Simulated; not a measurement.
# Aluminium, omega (AlB2-type) under PBEsol: from relaxation to bulk modulus

What does PBEsol give for aluminium in the omega (AlB2-type) structure? We relax it, solve it on a dense k-mesh, then scale the cell to 7 volumes from 88 to 112 % of the relaxed one and try a fit of the equation of state. Spin polarisation is left out. The k-meshes are 8×8×11 for the relaxation; 11×11×15 for the dense run; 9×9×13 for the volumes.

Method: DFT PBEsol, plane waves (420 eV) with PAW, scalar-relativistic; PAW files made under PBE, frozen cores solved again for the functional.

**1. Starting point**

The structure is hexagonal, space group P6/mmm (No. 191). Conventional cell: a = 4.544 Å, b = 4.544 Å, c = 2.785 Å, α = 90.00°, β = 90.00°, γ = 120.00°. Around Al (site symmetry 6/mmm) lie 14 Al at 2.79 to 2.97 Å. Al (site symmetry -6m2) is surrounded by 11 Al at 2.62 to 2.97 Å.

Structure file:

```
Al
1.0
     4.54395    0.00000    0.00000
    -2.27197    3.93517    0.00000
     0.00000    0.00000    2.78544
Al
3
Direct
  0.00000 0.00000 0.00000
  0.33333 0.66667 0.50000
  0.66667 0.33333 0.50000
```

**2. Relaxing cell and atoms**

The input, input.yaml:

```yaml
crystal:
  lattice:
    - [4.5439481664, 0.0, 0.0]
    - [-2.2719740832, 3.9351745456, 0.0]
    - [0.0, 0.0, 2.785440226]
  atoms:
    - { symbol: Al, position: [0.0, 0.0, 0.0] }
    - { symbol: Al, position: [0.3333333333, 0.6666666667, 0.5] }
    - { symbol: Al, position: [0.6666666667, 0.3333333333, 0.5] }
hamiltonian:
  xc: pbesol
  pseudopotentials:
    kind: paw
    paw:
      Al: "pseudopotentials/Al.paw"
basis:
  ecutwfc: 420
  fft_grid_basis: typed
kpoints:
  mp_grid: { grid: [8, 8, 11], shift: [0, 0, 0] }
magnetization:
  spin_polarized: false
scf:
  occupations: { method: fermi_dirac, width: 0.1 }
relax:
  max_steps: 60
  f_tol: 0.01
  cell: {}
output:
  write_density: true
  write_potential: true
  elf: true
  volumetric_format: npy
```

Further steps of the session: Single point on a dense mesh; The cell scaled to 88 % of its volume; The cell scaled to 92 % of its volume; The cell scaled to 96 % of its volume; The cell scaled to 100 % of its volume; The cell scaled to 104 % of its volume; The cell scaled to 108 % of its volume; The cell scaled to 112 % of its volume.

**Question.** What will these runs give? Wanted: space group; conventional cell; volume; shortest distance; gap on the mesh; relative to fcc; V₀, B₀, B₀′.

The runs gave:

| quantity | value |
| --- | --- |
| space group (spins left aside) | P6/mmm (No. 191) |
| conventional cell | a = 4.554 Å, c = 2.813 Å (c/a = 0.618) |
| volume | 16.841 Å³/atom |
| shortest distance | 2.629 Å |
| gap on the mesh | none (levels filled in part) |
| relative to fcc | +119 meV/atom |
| V₀, B₀, B₀′ | 16.808 Å³/atom, 72 GPa, 4.5 |

In words: From the guessed start the volume grew by 1.4 % in 5 steps. It lies 119 meV/atom above the element's reference form at the same level (fcc, from a run of its own). Levels at the Fermi energy are filled in part, as in a metal. B₀ comes out at 72 GPa; letting shape and positions relax at each volume could only lower it. The symmetry was held, so the structure may be unstable against distortions that break it.

Timing: 9 timed runs behind this (inputs of 3 atoms) took 1.4 to 3.9 s of wall time each (median 1.5 s), on 2 threads (processor not recorded). Of these: PBEsol equation of state (7 runs), 1.4 to 1.6 s each; PBEsol relaxation, 3.9 s. The times give a sense of scale, and aren't a controlled comparison. The program was a development build.
